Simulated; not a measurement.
# B2O3: the cost of one run

Program: an electronic-structure code. Level of theory: DFT PBE, scalar-relativistic, plane waves, PAW. These are calculated values, not measurements.

## Step 1: The structure to begin with

It takes space group Pmmm (No. 47, orthorhombic). Conventional cell: a = 3.575 Å, b = 3.575 Å, c = 7.150 Å, α = 90.00°, β = 90.00°, γ = 90.00°. B (site symmetry mmm) is surrounded by 4 O at 1.79 Å. B (site symmetry mmm) has 2 O at 1.79 Å in its first shell of neighbours. Around O (site symmetry mmm) lie 2 B at 1.79 Å. Around O (site symmetry mm2) lie 2 B at 1.79 Å.

Coordinates:

```cif
data_structure
_symmetry_space_group_name_H-M 'P 1'
_symmetry_Int_Tables_number 1
_cell_length_a 3.5748
_cell_length_b 3.5748
_cell_length_c 7.1496
_cell_angle_alpha 90.000
_cell_angle_beta 90.000
_cell_angle_gamma 90.000
_cell_volume 91.37
loop_
_atom_site_label
_atom_site_type_symbol
_atom_site_fract_x
_atom_site_fract_y
_atom_site_fract_z
_atom_site_occupancy
B1 B 0.00000 0.00000 0.00000 1
B2 B 0.00000 0.00000 0.50000 1
O1 O 0.50000 0.00000 0.00000 1
O2 O 0.00000 0.00000 0.25000 1
O3 O 0.00000 0.00000 0.75000 1
```

Recipe of the guess: ordered vacancies on the anion sites of rhenium trioxide (Pmmm, No. 47). Its size is a rough estimate.

## Step 2: Probe: one point on a coarse mesh

input.yaml reads:

```yaml
crystal:
  lattice:
    - [3.57480088, 0.0, 0.0]
    - [0.0, 3.57480088, 0.0]
    - [0.0, 0.0, 7.14960176]
  atoms:
    - { symbol: B, position: [0.0, 0.0, 0.0] }
    - { symbol: B, position: [0.0, 0.0, 0.5] }
    - { symbol: O, position: [0.5, 0.0, 0.0] }
    - { symbol: O, position: [0.0, 0.0, 0.25] }
    - { symbol: O, position: [0.0, 0.0, 0.75] }
basis:
  ecutwfc: 420
kpoints:
  mp_grid: { grid: [6, 6, 4] }
hamiltonian:
  xc: pbe
scf:
  occupations: { method: gaussian, width: 0.1 }
  lower_state_search: "off"
output:
  forces: true
  stress: true
  eigenvalues: true
```

On the command line:

```bash
> dft run input.yaml --threads 1 --pin off --max-ram 2560MiB --backend cpu --events-out ev --progress --plain --runs-dir out
```

What time and memory should one allow on 1 thread of Intel Xeon at 2.70GHz, shared host?

About 3.3 s, with a peak of 0.37 GiB.
